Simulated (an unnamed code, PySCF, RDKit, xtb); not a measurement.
# C3H9OPSi2: which of the isomers drawn lies lowest?, part 3 of 4

Which of a sample of isomers of C3H9OPSi2 is the most stable in the gas at 298.15 K, and what are its properties? The sample is small against all isomers, and the most stable one of this formula need not be in it.

xtb, the unnamed code and PySCF; isolated molecules. The steps go on from the part before.

## (6) The relaxed candidates

| label | spin | r2SCAN-D4/def2-SVP (kcal/mol) | B3LYP-D3(BJ)/def2-SVP, relaxed (kcal/mol) |
| --- | --- | --- | --- |
| c183a | singlet | 0.0 | 0.0 |
| c950d | singlet | 2.3 | 2.1 |
| c025b | singlet | 2.7 | 2.9 |

c183a: Bond lengths: C1–C2 1.218 Å, C2–Si6 1.841 Å, C3–Si6 1.865 Å, O4–Si6 1.664 Å, P5–Si6 2.274 Å, O4–Si7 1.664 Å, C1–H8 1.075 Å, C3–H9 1.102 Å, C3–H10 1.101 Å, C3–H11 1.101 Å, P5–H12 1.430 Å, P5–H13 1.429 Å, Si7–H14 1.487 Å, Si7–H15 1.493 Å, Si7–H16 1.490 Å. Some angles: C1–C2–Si6 178.6°, C2–Si6–C3 110.3°, C2–Si6–O4 108.3°, C2–Si6–P5 111.1°, C3–Si6–O4 109.2°, C3–Si6–P5 110.4°, O4–Si6–P5 107.5°, Si6–O4–Si7 141.8°, C2–C1–H8 179.9°, Si6–C3–H9 110.7°.

c950d: Bond lengths: C1–C2 1.454 Å, C2–C3 1.220 Å, C3–Si6 1.826 Å, O4–Si6 1.661 Å, O4–Si7 1.660 Å, P5–Si7 2.281 Å, C1–H8 1.102 Å, C1–H9 1.103 Å, C1–H10 1.102 Å, Si6–H11 1.487 Å, Si6–H12 1.485 Å, Si7–H13 1.491 Å, Si7–H14 1.490 Å, P5–H15 1.429 Å, P5–H16 1.434 Å. Some angles: C1–C2–C3 178.3°, C2–C3–Si6 174.2°, C3–Si6–O4 108.8°, Si6–O4–Si7 146.2°, O4–Si7–P5 111.3°, C2–C1–H8 111.2°, C2–C1–H9 109.9°, C2–C1–H10 111.4°, C3–Si6–H11 109.9°, C3–Si6–H12 110.3°.

c025b: Bond lengths: C1–C2 1.455 Å, C2–C3 1.220 Å, C3–Si6 1.827 Å, O4–Si6 1.662 Å, P5–Si6 2.271 Å, O4–Si7 1.665 Å, C1–H8 1.102 Å, C1–H9 1.102 Å, C1–H10 1.102 Å, Si6–H11 1.485 Å, P5–H12 1.430 Å, P5–H13 1.431 Å, Si7–H14 1.492 Å, Si7–H15 1.487 Å, Si7–H16 1.491 Å. Some angles: C1–C2–C3 179.8°, C2–C3–Si6 177.9°, C3–Si6–O4 110.3°, C3–Si6–P5 107.1°, O4–Si6–P5 108.2°, Si6–O4–Si7 141.0°, C2–C1–H8 110.9°, C2–C1–H9 111.1°, C2–C1–H10 111.0°, C3–Si6–H11 110.1°.

## (7) Are they minima? Harmonic frequencies

The lowest few in one piece go on as finalists. In this search the thermal terms come from GFN2-xTB at its own nearest minimum. The first, c183a:

The input, start.xyz:

```xyz
16
c183a
C     -4.462962    -0.857825     1.004755
C     -3.326581    -0.672339     0.606904
C     -1.376370    -1.004796    -1.702886
O     -1.279569     1.233482     0.104316
P     -0.115515    -1.430306     1.432428
Si    -1.594324    -0.399220     0.047223
Si    -1.507580     2.576128     1.060078
H     -5.466359    -1.020885     1.354237
H     -1.582018    -2.084866    -1.770137
H     -0.345901    -0.822209    -2.045712
H     -2.069074    -0.477542    -2.377724
H     -0.834262    -2.666612     1.407681
H     -0.772899    -0.968473     2.614429
H     -0.672289     3.678420     0.512766
H     -1.090149     2.287076     2.463894
H     -2.940740     2.984846     1.054433
```

Run with:

```sh
$ xtb start.xyz --gfn 2 --ohess tight
```

Output (excerpt; [...] marks lines left out):

```text
[...]
         ::                     SUMMARY                     ::
         :::::::::::::::::::::::::::::::::::::::::::::::::::::
         :: total energy             -21.073185885135 Eh    ::
         :: gradient norm              0.000560994000 Eh/a0 ::
         :: HOMO-LUMO gap              4.155615751127 eV    ::
         ::.................................................::
         :: SCC energy               -21.367156895011 Eh    ::
         :: -> isotropic ES            0.053345281034 Eh    ::
         :: -> anisotropic ES          0.000229310074 Eh    ::
         :: -> anisotropic XC          0.011235015476 Eh    ::
         :: -> dispersion             -0.013336393107 Eh    ::
         :: repulsion energy           0.293971009877 Eh    ::
         :: add. restraining           0.000000000000 Eh    ::
         :: total charge               0.000000000000 e     ::
         :::::::::::::::::::::::::::::::::::::::::::::::::::::
[...]
          | TOTAL ENERGY              -21.073185885174 Eh   |
          | TOTAL ENTHALPY            -20.957555632267 Eh   |
          | TOTAL FREE ENERGY         -21.011820040712 Eh   |
          | GRADIENT NORM               0.000560931856 Eh/α |
[...]
```

## (8) Thermal terms of the finalists

As xtb prints them, at 298.15 K, with its own treatment of low modes:

| label | SMILES | spin | lowest mode (cm⁻¹) | zero-point (kcal/mol) | G − E (kcal/mol) |
| --- | --- | --- | --- | --- | --- |
| c183a | C#C[Si@](C)(P)O[SiH3] | singlet | 17 | 63.7 | 38.5 |
| c950d | CC#C[SiH2]O[SiH2]P | singlet | 23 | 63.4 | 39.0 |
| c025b | CC#C[Si@H](P)O[SiH3] | singlet | 14i | 63.1 | 37.8 |

c025b keeps an imaginary mode, a small one that points to a nearly free motion; the harmonic terms are rough for it.

## (9) Last filter: a higher level

Each finalist gets a single point at CCSD(T)/def2-SVP + MP2/def2-TZVPP - MP2/def2-SVP.

c183a, CCSD(T)/def2-SVP:

The input, input.yaml:

```yaml
crystal:
  periodic: [false, false, false]
  atoms:
    - {symbol: C, position_ang: [-4.462962, -0.857825, 1.004755]}
    - {symbol: C, position_ang: [-3.326581, -0.672339, 0.606904]}
    - {symbol: C, position_ang: [-1.376370, -1.004796, -1.702886]}
    - {symbol: O, position_ang: [-1.279569, 1.233482, 0.104316]}
    - {symbol: P, position_ang: [-0.115515, -1.430306, 1.432428]}
    - {symbol: Si, position_ang: [-1.594324, -0.399220, 0.047223]}
    - {symbol: Si, position_ang: [-1.507580, 2.576128, 1.060078]}
    - {symbol: H, position_ang: [-5.466359, -1.020885, 1.354237]}
    - {symbol: H, position_ang: [-1.582018, -2.084866, -1.770137]}
    - {symbol: H, position_ang: [-0.345901, -0.822209, -2.045712]}
    - {symbol: H, position_ang: [-2.069074, -0.477542, -2.377724]}
    - {symbol: H, position_ang: [-0.834262, -2.666612, 1.407681]}
    - {symbol: H, position_ang: [-0.772899, -0.968473, 2.614429]}
    - {symbol: H, position_ang: [-0.672289, 3.678420, 0.512766]}
    - {symbol: H, position_ang: [-1.090149, 2.287076, 2.463894]}
    - {symbol: H, position_ang: [-2.940740, 2.984846, 1.054433]}
basis:
  gaussian: {orbitals: def2-SVP}
correlation: {method: ccsd_t, frozen_orbitals: {H: 0, P: 5, O: 1, Si: 5, C: 1}}
```

Run with:

```sh
$ dft run input.yaml --threads 4 --pin off --max-ram 7830MiB --events-out events.jsonl --progress --plain --runs-dir runs
```

Output (excerpt; [...] marks lines left out):

```text
Warning: RAYON_NUM_THREADS=4 ignored (pool sized by the plan → 4); use --threads N
Functional definition: HF
  name "HF"
[...]
1523 factors; integrals over basis functions are off by at most 1.2e-3 eV
[...]
mean field -30257.10284215 eV, -1111.9280204481 hartree, gradient 1.4e-6 eV, S^2 0.000000; 0 other end points of the search recorded, 0 dependent functions left out
19 core orbitals not correlated: weight in the atoms' cores, before any rotation towards them, 1.000 or more for the frozen orbitals, at most 0.000 for the correlated occupied ones
reference -30257.10284215 eV, -1111.9280204481 hartree; 20, 20 occupied and 116, 116 virtual orbitals, 1523 factors
second order -24.18719180 eV of doubles, -0.00000000 eV of singles
cycle   1  -25.29965253 eV  change    -1.1e0 eV  update   1.3e-1
[...]
cycle   9  -26.29100823 eV  change   -2.9e-5 eV  update   2.2e-5
perturbative correction -0.87349770 eV, -0.0321004482 hartree
Total energy: -30284.26734808 eV, -1112.9262976283 hartree
```

Wall time 28 s (4 threads of Arm Neoverse V1, shared host); peak memory 1.3 GiB.

## (10) c183a at MP2/def2-TZVPP

The input, input.yaml:

```yaml
crystal:
  periodic: [false, false, false]
  atoms:
    - symbol: C
      position_ang: [-4.462962, -0.857825, 1.004755]
    - symbol: C
      position_ang: [-3.326581, -0.672339, 0.606904]
    - symbol: C
      position_ang: [-1.376370, -1.004796, -1.702886]
    - symbol: O
      position_ang: [-1.279569, 1.233482, 0.104316]
    - symbol: P
      position_ang: [-0.115515, -1.430306, 1.432428]
    - symbol: Si
      position_ang: [-1.594324, -0.399220, 0.047223]
    - symbol: Si
      position_ang: [-1.507580, 2.576128, 1.060078]
    - symbol: H
      position_ang: [-5.466359, -1.020885, 1.354237]
    - symbol: H
      position_ang: [-1.582018, -2.084866, -1.770137]
    - symbol: H
      position_ang: [-0.345901, -0.822209, -2.045712]
    - symbol: H
      position_ang: [-2.069074, -0.477542, -2.377724]
    - symbol: H
      position_ang: [-0.834262, -2.666612, 1.407681]
    - symbol: H
      position_ang: [-0.772899, -0.968473, 2.614429]
    - symbol: H
      position_ang: [-0.672289, 3.678420, 0.512766]
    - symbol: H
      position_ang: [-1.090149, 2.287076, 2.463894]
    - symbol: H
      position_ang: [-2.940740, 2.984846, 1.054433]
basis:
  gaussian:
    orbitals: def2-TZVPP
correlation:
  method: mp2
  frozen_orbitals: {H: 0, P: 5, O: 1, Si: 5, C: 1}
```

Run with:

```sh
$ dft run input.yaml --threads 4 --pin off --max-ram 7830MiB --events-out events.jsonl --progress --plain --runs-dir runs
```

Output (excerpt; [...] marks lines left out):

```text
Warning: RAYON_NUM_THREADS=4 ignored (pool sized by the plan → 4); use --threads N
[... 2 set-up lines as earlier in the session ...]
[...]
2187 factors; integrals over basis functions are off by at most 1.1e-3 eV
[...]
mean field -30272.36020434 eV, -1112.4887181669 hartree, gradient 1.5e-6 eV, S^2 0.000000; 0 other end points of the search recorded, 0 dependent functions left out
19 core orbitals not correlated: weight in the atoms' cores, before any rotation towards them, 1.000 or more for the frozen orbitals, at most 0.000 for the correlated occupied ones
reference -30272.36020434 eV, -1112.4887181669 hartree; 20, 20 occupied and 337, 337 virtual orbitals, 2187 factors
second order -30.21541232 eV of doubles, -0.00000000 eV of singles
Total energy: -30302.57561666 eV, -1113.5991140889 hartree
```

It took 12 s on 4 threads of Arm Neoverse V1, shared host; peak memory 1.4 GiB.

## (11) c950d at CCSD(T)/def2-SVP

The input, input.yaml:

```yaml
crystal:
  periodic: [false, false, false]
  atoms:
    - {symbol: C, position_ang: [1.475421, 2.037439, -0.356697]}
    - {symbol: C, position_ang: [0.482378, 1.278664, 0.385623]}
    - {symbol: C, position_ang: [-0.335613, 0.611966, 0.997592]}
    - {symbol: O, position_ang: [-1.136930, -2.085337, 1.357711]}
    - {symbol: P, position_ang: [1.144042, -1.879104, -0.979512]}
    - {symbol: Si, position_ang: [-1.466563, -0.535803, 1.856701]}
    - {symbol: Si, position_ang: [-0.425678, -3.039512, 0.199933]}
    - {symbol: H, position_ang: [2.101388, 2.642835, 0.318846]}
    - {symbol: H, position_ang: [2.137133, 1.349022, -0.909045]}
    - {symbol: H, position_ang: [1.001300, 2.716291, -1.084070]}
    - {symbol: H, position_ang: [-2.877179, -0.199972, 1.525086]}
    - {symbol: H, position_ang: [-1.260588, -0.457238, 3.325541]}
    - {symbol: H, position_ang: [-1.490540, -3.591604, -0.686335]}
    - {symbol: H, position_ang: [0.278705, -4.167367, 0.871430]}
    - {symbol: H, position_ang: [0.184963, -1.229792, -1.815935]}
    - {symbol: H, position_ang: [1.315471, -2.981534, -1.880505]}
basis:
  gaussian: {orbitals: def2-SVP}
correlation: {method: ccsd_t, frozen_orbitals: {H: 0, P: 5, O: 1, Si: 5, C: 1}}
```

Run with:

```sh
$ dft run input.yaml --threads 4 --pin off --max-ram 7830MiB --events-out events.jsonl --progress --plain --runs-dir runs
```

Output (excerpt; [...] marks lines left out):

```text
Warning: RAYON_NUM_THREADS=4 ignored (pool sized by the plan → 4); use --threads N
[... 2 set-up lines as earlier in the session ...]
[...]
1524 factors; integrals over basis functions are off by at most 1.1e-3 eV
[...]
mean field -30257.01043289 eV, -1111.9246244706 hartree, gradient 2.1e-6 eV, S^2 0.000000; 0 other end points of the search recorded, 0 dependent functions left out
19 core orbitals not correlated: weight in the atoms' cores, before any rotation towards them, 1.000 or more for the frozen orbitals, at most 0.000 for the correlated occupied ones
reference -30257.01043289 eV, -1111.9246244706 hartree; 20, 20 occupied and 116, 116 virtual orbitals, 1524 factors
second order -24.10207851 eV of doubles, -0.00000000 eV of singles
cycle   1  -25.22992885 eV  change    -1.1e0 eV  update   1.3e-1
[...]
cycle   9  -26.23134983 eV  change   -2.5e-5 eV  update   2.3e-5
perturbative correction -0.86964967 eV, -0.0319590359 hartree
Total energy: -30284.11143239 eV, -1112.9205678325 hartree
```

It took 28 s on 4 threads of Arm Neoverse V1, shared host; peak memory 1.3 GiB.

## (12) Free energies and the winner

Energies in kcal/mol from c183a; G adds the thermal terms to the CCSD(T)/def2-SVP + MP2/def2-TZVPP - MP2/def2-SVP energy. The columns left of the relaxed level are at the tight-binding geometries.

| label | SMILES | spin | GFN2-xTB | HF/STO-3G | r2SCAN-D4/def2-SVP | B3LYP-D3(BJ)/def2-SVP | HF/def2-SVP | MP2/def2-SVP | CCSD(T)/def2-SVP + MP2/def2-TZVPP - MP2/def2-SVP | G | share at equilibrium | T1 |
| --- | --- | --- | --- | --- | --- | --- | --- | --- | --- | --- | --- | --- |
| c183a | C#C[Si@](C)(P)O[SiH3] | singlet | 0.0 | 0.0 | 0.0 | 0.0 | 0.0 | 0.0 | 0.0 | 0.0 | 100.0 % | 0.012 |
| c025b | CC#C[Si@H](P)O[SiH3] | singlet | -15.1 | 5.0 | 2.7 | 2.9 | 1.3 | 3.8 | 5.5 | 4.8 | < 0.1 % | 0.012 |
| c950d | CC#C[SiH2]O[SiH2]P | singlet | -16.5 | 6.8 | 2.3 | 2.1 | 2.1 | 4.1 | 5.4 | 5.9 | < 0.1 % | 0.012 |

Lowest found: c183a, `C#C[Si@](C)(P)O[SiH3]`, a singlet. Bond lengths: C1–C2 1.218 Å, C2–Si6 1.841 Å, C3–Si6 1.865 Å, O4–Si6 1.664 Å, P5–Si6 2.274 Å, O4–Si7 1.664 Å, C1–H8 1.075 Å, C3–H9 1.102 Å, C3–H10 1.101 Å, C3–H11 1.101 Å, P5–H12 1.430 Å, P5–H13 1.429 Å, Si7–H14 1.487 Å, Si7–H15 1.493 Å, Si7–H16 1.490 Å. Some angles: C1–C2–Si6 178.6°, C2–Si6–C3 110.3°, C2–Si6–O4 108.3°, C2–Si6–P5 111.1°, C3–Si6–O4 109.2°, C3–Si6–P5 110.4°, O4–Si6–P5 107.5°, Si6–O4–Si7 141.8°, C2–C1–H8 179.9°, Si6–C3–H9 110.7°.

```xyz
16

C    -4.4630   -0.8578    1.0048
C    -3.3266   -0.6723    0.6069
C    -1.3764   -1.0048   -1.7029
O    -1.2796    1.2335    0.1043
P    -0.1155   -1.4303    1.4324
Si   -1.5943   -0.3992    0.0472
Si   -1.5076    2.5761    1.0601
H    -5.4664   -1.0209    1.3542
H    -1.5820   -2.0849   -1.7701
H    -0.3459   -0.8222   -2.0457
H    -2.0691   -0.4775   -2.3777
H    -0.8343   -2.6666    1.4077
H    -0.7729   -0.9685    2.6144
H    -0.6723    3.6784    0.5128
H    -1.0901    2.2871    2.4639
H    -2.9407    2.9848    1.0544
```

(Continued in part 4 of 4.)
